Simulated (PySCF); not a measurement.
# C4H6NO3S−: runs on many settings, part 2 of 2

PySCF 2.14.0. Atoms count from 0. Earlier steps stand in the parts before.

**5. Spin-spin couplings: mPW1PW91/IGLO-II in dimethylsulfoxide**

What the job is given:

```
{"job": {"kind": "j", "xc": "mPW1PW91", "basis": "IGLO-II", "solvent": "dimethylsulfoxide"}, "charge": -1, "multiplicity": 1}
C      1.803112    -0.870994     0.363273
N      1.741749     0.384741     0.296366
C      0.692173     1.007524    -0.424651
C     -0.523639     1.518515     0.293425
C     -0.653452     0.409689    -0.695815
S     -1.210862    -1.146989     0.074024
O     -0.712166    -2.218800    -0.790527
O     -2.663430    -1.013622     0.044212
O     -0.647748    -1.167013     1.422198
H      1.134731    -1.565433    -0.134139
H      2.604535    -1.284105     0.965786
H      1.105806     1.676569    -1.181623
H     -0.644543     1.200471     1.318603
H     -0.888204     2.513941     0.072677
H     -1.142475     0.563495    -1.645721
```

With the program's defaults for keys left out, this is: mPW1PW91/IGLO-II indirect spin-spin coupling, non-relativistic, IEF-PCM dimethylsulfoxide.

Standard output:

```text
coarse grid: 14008 points
cycle   1  E = -834.4135878502  dE =  2.149e+00  |g| = 1.352e+00  |ddm| = 3.550e+00
cycle   2  E = -833.9471399669  dE =  4.664e-01  |g| = 2.145e+00  |ddm| = 2.172e+00
cycle   3  E = -834.7108548582  dE = -7.637e-01  |g| = 1.733e-01  |ddm| = 1.439e+00
cycle   4  E = -834.7171210221  dE = -6.266e-03  |g| = 6.269e-02  |ddm| = 2.011e-01
cycle   5  E = -834.7179682739  dE = -8.473e-04  |g| = 1.474e-02  |ddm| = 5.751e-02
cycle   6  E = -834.7180130045  dE = -4.473e-05  |g| = 4.497e-03  |ddm| = 1.469e-02
cycle   7  E = -834.7180163517  dE = -3.347e-06  |g| = 1.628e-03  |ddm| = 3.943e-03
final grid: 133432 points
cycle   8  E = -834.7329464278  dE = -8.030e-05  |g| = 9.339e-03  |ddm| = 3.800e-02
cycle   9  E = -834.7329292767  dE =  1.715e-05  |g| = 1.264e-02  |ddm| = 1.572e-02
cycle  10  E = -834.7329605303  dE = -3.125e-05  |g| = 2.009e-03  |ddm| = 9.935e-03
cycle  11  E = -834.7329612277  dE = -6.974e-07  |g| = 4.831e-04  |ddm| = 1.372e-03
cycle  12  E = -834.7329612744  dE = -4.673e-08  |g| = 1.524e-04  |ddm| = 4.215e-04
cycle  13  E = -834.7329612785  dE = -4.083e-09  |g| = 5.065e-05  |ddm| = 1.295e-04
cycle  14  E = -834.7329612790  dE = -4.857e-10  |g| = 1.130e-05  |ddm| = 3.820e-05
converged SCF energy = -834.7329612790

Indirect spin-spin couplings (Hz)
  i      j    bonds     total        FC       PSO       DSO        SD
  0 C    9 H    1    162.135   162.061    -1.096     1.171         -
  0 C   10 H    1    153.169   152.958    -0.655     0.866         -
  0 C   11 H    3      6.756     6.990     0.201    -0.436         -
  0 C   12 H    4     -0.623    -0.614    -0.009    -0.001         -
  0 C   13 H    4      0.279     0.302     0.384    -0.407         -
  0 C   14 H    4     -0.279    -0.131     0.116    -0.264         -
  1 N    9 H    2      4.006     2.736     1.103     0.167         -
  1 N   10 H    2     -9.516   -11.109     1.438     0.155         -
  1 N   11 H    2     -2.483    -2.671     0.178     0.010         -
  1 N   12 H    3     -1.702    -1.583    -0.028    -0.090         -
  1 N   13 H    3     -1.137    -1.243    -0.021     0.128         -
  1 N   14 H    3      0.365     0.269    -0.054     0.150         -
  2 C    9 H    3     13.321    13.385    -0.293     0.228         -
  2 C   10 H    3     20.039    20.168     0.361    -0.490         -
  2 C   11 H    1    163.000   161.871    -0.139     1.268         -
  2 C   12 H    2     -4.336    -4.393     0.090    -0.033         -
  2 C   13 H    2     -2.313    -2.348     0.187    -0.151         -
  2 C   14 H    2     -0.427    -0.517     0.163    -0.073         -
  3 C    9 H    4     -1.452    -1.405     0.093    -0.140         -
  3 C   10 H    4     -1.621    -1.613     0.307    -0.315         -
  3 C   11 H    2     -3.792    -3.798     0.162    -0.156         -
  3 C   12 H    1    150.832   149.571     0.092     1.170         -
  3 C   13 H    1    152.562   151.244     0.331     0.986         -
  3 C   14 H    2     -3.056    -3.196     0.325    -0.184         -
  4 C    9 H    4      0.233     0.179    -0.413     0.468         -
  4 C   10 H    4     -0.516    -0.480     0.267    -0.302         -
  4 C   11 H    2      1.238     1.166     0.121    -0.049         -
  4 C   12 H    2     -3.719    -3.940     0.155     0.065         -
  4 C   13 H    2     -2.797    -2.965     0.316    -0.148         -
  4 C   14 H    1    164.634   163.481    -0.257     1.410         -
  5 S    9 H    5     -0.196    -0.139    -0.274     0.217         -
  5 S   11 H    3      2.380     2.377     0.076    -0.072         -
  5 S   12 H    3      5.053     5.085    -0.146     0.115         -
  5 S   13 H    3      2.467     2.474     0.051    -0.058         -
  5 S   14 H    2      1.306     1.368    -0.131     0.069         -
  6 O    9 H    6      1.832     1.740     0.632    -0.541         -
  6 O   10 H    6     -0.966    -0.951    -0.070     0.055         -
  6 O   12 H    4      0.328     0.170    -0.114     0.272         -
  6 O   13 H    4     -0.190    -0.212    -0.222     0.244         -
  6 O   14 H    3      0.422     0.352     0.054     0.015         -
  7 O    9 H    6      0.306     0.083    -0.093     0.317         -
  7 O   11 H    4     -0.536    -0.569    -0.173     0.206         -
  7 O   14 H    3      0.237     0.205     0.087    -0.055         -
  8 O    9 H    6     -2.347    -2.310     0.269    -0.306         -
  8 O   10 H    6     -0.396    -0.377     0.031    -0.050         -
  8 O   11 H    4     -1.510    -1.517    -0.192     0.199         -
  8 O   12 H    4      0.292     0.344     0.341    -0.393         -
  8 O   14 H    3     -0.782    -0.989    -0.144     0.351         -
  9 H   10 H    2     10.044     9.889     2.550    -2.395         -
  9 H   11 H    4     -2.825    -2.717     0.844    -0.953         -
  9 H   12 H    5      0.185     0.293     0.189    -0.298         -
 10 H   11 H    4     -3.018    -2.855     1.614    -1.777         -
 10 H   12 H    5      0.484     0.553     0.534    -0.603         -
 10 H   13 H    5      0.442     0.563     1.334    -1.455         -
 11 H   12 H    3      6.174     6.249     2.328    -2.403         -
 11 H   13 H    3      9.144     9.173    -0.071     0.041         -
 11 H   14 H    3      5.607     5.565    -0.132     0.174         -
 12 H   13 H    2     -7.799    -7.927     2.511    -2.383         -
 12 H   14 H    3      5.596     5.634     2.221    -2.259         -
 13 H   14 H    3      8.126     8.097     0.180    -0.151         -
```

Wall time 38 s (1 thread of Arm Neoverse V1, shared host); peak memory 1.1 GiB.


```csv
pair,bonds,J (Hz),Fermi contact (Hz),dihedral (°)
C4–H14,1,164.6,163.5,–
C2–H11,1,163.0,161.9,–
C0–H9,1,162.1,162.1,–
C0–H10,1,153.2,153.0,–
C3–H13,1,152.6,151.2,–
C3–H12,1,150.8,149.6,–
H9–H10,2,10.0,9.9,–
N1–H10,2,-9.5,-11.1,–
H12–H13,2,-7.8,-7.9,–
C2–H12,2,-4.3,-4.4,–
N1–H9,2,4.0,2.7,–
C3–H11,2,-3.8,-3.8,–
C4–H12,2,-3.7,-3.9,–
C3–H14,2,-3.1,-3.2,–
C4–H13,2,-2.8,-3.0,–
C2–H10,3,20.0,20.2,-177
C2–H9,3,13.3,13.4,3
H11–H13,3,9.1,9.2,-3
H13–H14,3,8.1,8.1,-2
C0–H11,3,6.8,7.0,-124
H11–H12,3,6.2,6.2,-149
H11–H14,3,5.6,5.6,6
H12–H14,3,5.6,5.6,142
S5–H12,3,5.1,5.1,8
H10–H11,4,-3.0,-2.9,–
H9–H11,4,-2.8,-2.7,–
C3–H10,4,-1.6,-1.6,–
O8–H11,4,-1.5,-1.5,–
C3–H9,4,-1.5,-1.4,–
```

The spin-dipole term was not solved, so all couplings lack that part.

The response was solved for the nuclei of H alone, so couplings that need other nuclei can be missing.

Quadrupole couplings from the field gradients of the same density:

```csv
atom,isotope,eQq/h (MHz),η
O6,17O,-8.107,0.12
O7,17O,-7.908,0.16
O8,17O,-7.876,0.20
N1,14N,-4.936,0.25
S5,33S,-1.892,0.38
```

Joined with the shifts from before (LC-wPBE/pcSseg-1, unscaled), the couplings predict the line list below for 400 MHz.

1H NMR δ 9.67 (dd, J = 10.0, 2.8 Hz, 1H), 7.30 (dd, J = 10.0, 3.0 Hz, 1H), 2.98 (dtt, J = 9.1, 5.9, 2.9 Hz, 1H), 1.83 (dt, J = 8.1, 5.6 Hz, 1H), 1.15 (dt, J = 7.8, 5.9 Hz, 1H), 0.57 (dt, J = 9.1, 8.0 Hz, 1H).

**6. Ultraviolet spectrum: TPSS/pcSseg-1**

Same as in step 5 but for these lines:

```diff
@@ -1,2 +1,2 @@
-{"job": {"kind": "j", "xc": "mPW1PW91", "basis": "IGLO-II", "solvent": "dimethylsulfoxide"}, "charge": -1, "multiplicity": 1}
+{"job": {"kind": "uv", "xc": "TPSS", "basis": "pcSseg-1", "nstates": 6, "ntriplets": 0, "tda": false, "scf": {"aux": "cc-pvdz-ri", "max_cycle": 73}}, "charge": -1, "multiplicity": 1}
 C      1.803112    -0.870994     0.363273
```

Method: TPSS/pcSseg-1.

Standard output:

```text
NotImplementedError: meta-GGA kernel
```

Wall time 32 s (1 thread of Arm Neoverse V1, shared host); peak memory 0.62 GiB.

Why it failed: This response code has no terms for the kinetic-energy density, so it refuses meta-GGA functionals here. The remedy is to take a GGA or a hybrid, or another code.

**7. What came out**

This closing draws on all 2 parts.

| quantity | value |
| --- | --- |
| 13C shifts against TMS (LC-wPBE/pcSseg-1) | 177.8, 45.4, 43.7, 14.4 ppm |
| 1H shifts against TMS (LC-wPBE/pcSseg-1) | 9.67, 7.30, 2.98, 1.83, 1.15, 0.57 ppm |
| 15N shifts against NH3 (LC-wPBE/pcSseg-1) | 365.8 ppm |
| 17O shifts against H2O (LC-wPBE/pcSseg-1) | 227.6, 227.1, 226.4 ppm |
| shieldings of S (LC-wPBE/pcSseg-1) | S5 184.9 ppm |
| largest coupling of the table (mPW1PW91/IGLO-II) | 1J(C,H) C4–H14, 164.6 Hz |
| property runs in this session | 5, of which 2 failed and 1 gave unsound results |

What this shows: Single values in the summary come from the first run of each kind that ended normally (LC-wPBE/pcSseg-1; mPW1PW91/IGLO-II), which need not be the best level. At LC-wPBE/pcSseg-1: The widest tensor belongs to N1: span 717 ppm, with a paramagnetic part of -425 ppm. In the run at mPW1PW91/IGLO-II, the largest coupling of the table is C4–H14, 164.6 Hz, of which the Fermi-contact term gives 163.5 Hz. Couplings across rotatable bonds belong to this one conformer; where others are populated, the observed values are averages.
